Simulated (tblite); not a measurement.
# CH6B2Si (SMILES CB1B[SiH2]1): a chain of runs

We compute a single-point energy (GFN2-xTB), then a single-point energy (GFN2-xTB), then a single-point energy (GFN2-xTB) of CH6B2Si. The setting varied is the electronic temperature. Input form: an ASE script.

Program for the calculation: tblite 0.8.0.

7 further runs of the same task are left out: 7 set aside as unsound or not needed.

### 1 The system as given

The species is CH6B2Si (10 atoms), meant as a singlet with charge 0. SMILES: `CB1B[SiH2]1`. The coordinates come from a GFN2-xTB relaxation.

Bond lengths: C1–B2 1.573 Å, B2–B3 1.483 Å, B3–Si4 1.932 Å, C1–H5 1.091 Å, C1–H6 1.092 Å, C1–H7 1.091 Å, B3–H8 1.165 Å, Si4–H9 1.480 Å, Si4–H10 1.481 Å. Some angles: C1–B2–B3 178.5°, B2–B3–Si4 74.2°, B2–C1–H5 113.1°, B2–C1–H6 111.9°, B2–C1–H7 111.6°, B2–B3–H8 166.2°, Si4–B3–H8 119.6°, B3–Si4–H9 145.7°, B3–Si4–H10 115.8°, H5–C1–H6 106.7°. A long bond or contact: B2–Si4 2.091 Å.

### 2 A single-point energy at GFN2-xTB (ALPB furane, electronic temperature 50 K) (run 1)

Input file xtb_job.py:

```python
"""GFN2-xTB single point with ASE"""
import json
import numpy as np
from ase import Atoms
from tblite.ase import TBLite
from ase.units import Hartree
from ase.units import Debye

system = Atoms(
    symbols=["C", "B", "B", "Si", "H", "H", "H", "H", "H", "H"],
    positions=[
        [-1.276180, 0.773980, -0.783930],
        [-0.363110, -0.449200, -0.402320],
        [0.477840, -1.623460, -0.067940],
        [1.228460, -0.140330, 0.917570],
        [-1.029230, 1.680450, -0.230040],
        [-1.201500, 1.023460, -1.844000],
        [-2.329830, 0.565340, -0.590840],
        [0.961370, -2.678900, 0.024580],
        [1.123410, 1.304420, 1.221720],
        [2.408780, -0.455760, 1.755210],
    ],
)
start = system.get_positions()

system.calc = TBLite(
    method="GFN2-xTB",
    charge=0,
    multiplicity=1,
    electronic_temperature=50,
    solvation=("alpb", "furane"),
)
print(f"E: {system.get_potential_energy() / Hartree:.6f} Eh")
print(f"Dipole: {np.linalg.norm(system.get_dipole_moment()) / Debye:.4f} D")
for a, q in zip(system, system.get_charges()):
    print(f"{a.symbol}{a.index + 1} {q:+.4f}")
json.dump(dict(energy=system.get_potential_energy(), forces=system.get_forces().tolist(), dipole=system.get_dipole_moment().tolist(), charges=system.get_charges().tolist(),
               symbols=system.get_chemical_symbols(), start=start.tolist(), final=system.positions.tolist()), open("results.json", "w"))
```

Started as:

```
$ python xtb_job.py
```

The log of the run:

```text
------------------------------------------------------------
  cycle        total energy    energy error   density error
------------------------------------------------------------
      1     -9.100958549250  -9.2305053E+00   4.0842454E-01
      2     -8.843116272648   2.5784228E-01   2.8798009E-01
      3     -9.053938940034  -2.1082267E-01   2.6624921E-01
      4     -9.188095970630  -1.3415703E-01   1.2809491E-01
      5     -9.269820501323  -8.1724531E-02   8.4969045E-02
      6     -9.286774448767  -1.6953947E-02   6.6395339E-02
      7     -9.297902674108  -1.1128225E-02   2.4527535E-02
      8     -9.300105650625  -2.2029765E-03   1.1511041E-02
      9     -9.300066580193   3.9070432E-05   5.9994006E-03
     10     -9.300090669894  -2.4089701E-05   5.7703924E-03
     11     -9.300211831280  -1.2116139E-04   8.2843211E-04
     12     -9.300214158231  -2.3269518E-06   5.4390440E-04
     13     -9.300215308402  -1.1501709E-06   2.4513013E-04
     14     -9.300215647814  -3.3941153E-07   4.0410442E-05
     15     -9.300215645723   2.0910207E-09   2.7512857E-05
     16     -9.300215650248  -4.5246882E-09   2.8432492E-06
------------------------------------------------------------

 total:                                   0.006 sec
E: -9.300216 Eh
Dipole: 1.6029 D
C1 -0.1794
B2 +0.0889
B3 -0.0027
Si4 +0.4163
H5 +0.0052
H6 +0.0181
H7 +0.0197
H8 -0.0946
H9 -0.1334
H10 -0.1380
```

Run time: 0.31 s. Hardware: 1 thread of Intel Xeon at 2.50GHz (Skylake/Cascade Lake), shared host.

### 3 A single-point energy at GFN2-xTB (ALPB furane) (run 2)

Input file script.py:

```python
"""GFN2-xTB single point with ASE"""
import json
import numpy as np
from ase import Atom, Atoms
from tblite.ase import TBLite
from ase.units import kcal, mol as mol_
from ase.units import Debye

molecule = Atoms([
    Atom("C", (-1.276180, 0.773980, -0.783930)),
    Atom("B", (-0.363110, -0.449200, -0.402320)),
    Atom("B", (0.477840, -1.623460, -0.067940)),
    Atom("Si", (1.228460, -0.140330, 0.917570)),
    Atom("H", (-1.029230, 1.680450, -0.230040)),
    Atom("H", (-1.201500, 1.023460, -1.844000)),
    Atom("H", (-2.329830, 0.565340, -0.590840)),
    Atom("H", (0.961370, -2.678900, 0.024580)),
    Atom("H", (1.123410, 1.304420, 1.221720)),
    Atom("H", (2.408780, -0.455760, 1.755210)),
])
start = molecule.get_positions()

molecule.calc = TBLite(
    method="GFN2-xTB",
    electronic_temperature=300,
    solvation=("alpb", "furane"),
)
print(f"Potential energy: {molecule.get_potential_energy() / (kcal / mol_):.6f} kcal/mol")
print(f"Dipole: {np.linalg.norm(molecule.get_dipole_moment()) / Debye:.4f} D")
for a, q in zip(molecule, molecule.get_charges()):
    print(f"{a.symbol}{a.index + 1} {q:+.4f}")
json.dump(dict(energy=molecule.get_potential_energy(), forces=molecule.get_forces().tolist(), dipole=molecule.get_dipole_moment().tolist(), charges=molecule.get_charges().tolist(),
               symbols=molecule.get_chemical_symbols(), start=start.tolist(), final=molecule.positions.tolist()), open("results.json", "w"))
```

Started as:

```
$ python script.py
```

The log of the run:

```text
------------------------------------------------------------
  cycle        total energy    energy error   density error
------------------------------------------------------------
      1     -9.100958549250  -9.2305053E+00   4.0842454E-01
      2     -8.843116272648   2.5784228E-01   2.8798009E-01
      3     -9.053938940034  -2.1082267E-01   2.6624921E-01
      4     -9.188095970630  -1.3415703E-01   1.2809491E-01
      5     -9.269820501323  -8.1724531E-02   8.4969045E-02
      6     -9.286774448767  -1.6953947E-02   6.6395339E-02
      7     -9.297902674108  -1.1128225E-02   2.4527535E-02
      8     -9.300105650625  -2.2029765E-03   1.1511041E-02
      9     -9.300066580193   3.9070432E-05   5.9994006E-03
     10     -9.300090669894  -2.4089701E-05   5.7703924E-03
     11     -9.300211831280  -1.2116139E-04   8.2843211E-04
     12     -9.300214158231  -2.3269518E-06   5.4390440E-04
     13     -9.300215308402  -1.1501709E-06   2.4513013E-04
     14     -9.300215647814  -3.3941153E-07   4.0410442E-05
     15     -9.300215645723   2.0910296E-09   2.7512857E-05
     16     -9.300215650248  -4.5246917E-09   2.8432492E-06
------------------------------------------------------------

 total:                                   0.012 sec
Potential energy: -5835.973430 kcal/mol
Dipole: 1.6029 D
C1 -0.1794
B2 +0.0889
B3 -0.0027
Si4 +0.4163
H5 +0.0052
H6 +0.0181
H7 +0.0197
H8 -0.0946
H9 -0.1334
H10 -0.1380
```

Run time: 0.47 s. Hardware: 1 thread of Intel Xeon at 2.50GHz (Skylake/Cascade Lake), shared host.

### 4 The energy at GFN2-xTB (ALPB furane, electronic temperature 1000 K) (run 3)

Input file xtb_job.py:

```python
"""GFN2-xTB single point with ASE"""
import json
import numpy as np
from ase import Atom, Atoms
from tblite.ase import TBLite
from ase.units import Debye

mol = Atoms([
    Atom("C", (-1.276180, 0.773980, -0.783930)),
    Atom("B", (-0.363110, -0.449200, -0.402320)),
    Atom("B", (0.477840, -1.623460, -0.067940)),
    Atom("Si", (1.228460, -0.140330, 0.917570)),
    Atom("H", (-1.029230, 1.680450, -0.230040)),
    Atom("H", (-1.201500, 1.023460, -1.844000)),
    Atom("H", (-2.329830, 0.565340, -0.590840)),
    Atom("H", (0.961370, -2.678900, 0.024580)),
    Atom("H", (1.123410, 1.304420, 1.221720)),
    Atom("H", (2.408780, -0.455760, 1.755210)),
])
start = mol.get_positions()

mol.calc = TBLite(
    method="GFN2-xTB",
    charge=0,
    electronic_temperature=1000,
    solvation=("alpb", "furane"),
)
print(f"E: {mol.get_potential_energy():.6f} eV")
print(f"Dipole: {np.linalg.norm(mol.get_dipole_moment()) / Debye:.4f} D")
print("Charges:", np.round(mol.get_charges(), 4))
json.dump(dict(energy=mol.get_potential_energy(), forces=mol.get_forces().tolist(), dipole=mol.get_dipole_moment().tolist(), charges=mol.get_charges().tolist(),
               symbols=mol.get_chemical_symbols(), start=start.tolist(), final=mol.positions.tolist()), open("results.json", "w"))
```

Started as:

```
$ python xtb_job.py
```

The log of the run:

```text
------------------------------------------------------------
  cycle        total energy    energy error   density error
------------------------------------------------------------
      1     -9.100958552449  -9.2305053E+00   4.0842454E-01
      2     -8.843112778175   2.5784577E-01   2.8797906E-01
      3     -9.053935130804  -2.1082235E-01   2.6624988E-01
      4     -9.188095479779  -1.3416035E-01   1.2809512E-01
      5     -9.269820020972  -8.1724541E-02   8.4969023E-02
      6     -9.286774071222  -1.6954050E-02   6.6395408E-02
      7     -9.297902562796  -1.1128492E-02   2.4528236E-02
      8     -9.300105688900  -2.2031261E-03   1.1511523E-02
      9     -9.300066617230   3.9071670E-05   5.9994946E-03
     10     -9.300090688511  -2.4071281E-05   5.7707272E-03
     11     -9.300211864471  -1.2117596E-04   8.2838283E-04
     12     -9.300214190965  -2.3264945E-06   5.4393951E-04
     13     -9.300215341368  -1.1504034E-06   2.4511230E-04
     14     -9.300215680726  -3.3935793E-07   4.0406741E-05
     15     -9.300215678634   2.0922872E-09   2.7513281E-05
     16     -9.300215683159  -4.5243969E-09   2.8431125E-06
------------------------------------------------------------

 total:                                   0.011 sec
E: -253.071759 eV
Dipole: 1.6029 D
Charges: [-0.1794  0.0889 -0.0027  0.4163  0.0052  0.0181  0.0197 -0.0946 -0.1334
 -0.138 ]
```

Run time: 0.35 s. Hardware: 1 thread of Intel Xeon at 2.50GHz (Skylake/Cascade Lake), shared host.

### 5 Outcome

| quantity | value |
| --- | --- |
| run 1, GFN2-xTB: total energy | -9.30022 Eh |
| run 1, GFN2-xTB: dipole moment | 1.60 D |
| run 1, GFN2-xTB: largest force on an atom | 0.064 eV/Å |

What this shows: Mulliken charges (run 2, GFN2-xTB) run from -0.18 on C1 to +0.42 on Si4. Mulliken charges (run 3, GFN2-xTB) run from -0.18 on C1 to +0.42 on Si4.
